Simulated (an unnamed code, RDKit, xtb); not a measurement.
**C5H8O3: which of the isomers drawn lies lowest?**

A sample of isomers of C5H8O3 is drawn. Aim: find which of them has the lowest free energy at 298.15 K, then its properties. The sample is small against all isomers, and the most stable one of this formula need not be in it.

Plan: many cheap relaxations first (GFN2-xTB), then density-functional screening, relaxation at r2SCAN-D4/def2-SVP, vibrations (at GFN2-xTB) and a final energy. The numbers are computed, not measured.

### 1 Candidates

Isomers were taken from a list of plausible structures; this is a sample, not all of them. That gives 14 candidates.

| label | SMILES | spin |
| --- | --- | --- |
| c146 | O=COCOC1CC1 | singlet |
| c244 | C=C(CCO)OC=O | singlet |
| c295 | O=COC[C@@H]1CCO1 | singlet |
| c417 | C[C@@H]1OCOCC1=O | singlet |
| c465 | C/C=C(\OC)OC=O | singlet |
| c532 | C=C[C@H](OC)C(=O)O | singlet |
| c546 | C=CO[C@H](C)C(=O)O | singlet |
| c764 | CC(C)C(=O)OC=O | singlet |
| c812 | C=COC(=O)OCC | singlet |
| c829 | CCO[C@@H]1OCC1=O | singlet |
| c839 | CO[C@@H]1C[C@H]1C(=O)O | singlet |
| c898 | C/C=C(\CO)OC=O | singlet |
| c934 | COC/C=C/C(=O)O | singlet |
| c978 | O=C1CCOCOC1 | singlet |

Candidates are built by distance geometry, with a force field where one applies, in up to four conformers (letters a to d).

**Question.** With final energies at CCSD(T)/def2-SVP + MP2/def2-TZVPP - MP2/def2-SVP, which structure will this search put lowest in free energy, and by what margin?

| quantity | value |
| --- | --- |
| lowest structure found | CC(C)C(=O)OC=O, singlet |
| next finalist | C=COC(=O)OCC, singlet, 14.5 kcal/mol higher in G |
| share at equilibrium, among the finalists | 100.0 % |

The search ends on `CC(C)C(=O)OC=O`. Among the finalists first place is clear (14.5 kcal/mol); structures outside the list aren't covered. GFN2-xTB, r2SCAN-D4/def2-SVP, r2SCAN-D4/def2-SVP, relaxed, HF/def2-SVP and MP2/def2-SVP already put its bonding pattern lowest among the structures in one piece; HF/STO-3G favours the singlet C[C@@H]1OCOCC1=O (c417a, not a finalist). 22 minima inside the window were never screened. The search is not exhaustive (a finite list of starts, one conformer a finalist), so a lower isomer can't be ruled out. Only 14 drawn patterns were tried, so whole families of isomers are missing, and the result ranks this sample alone.
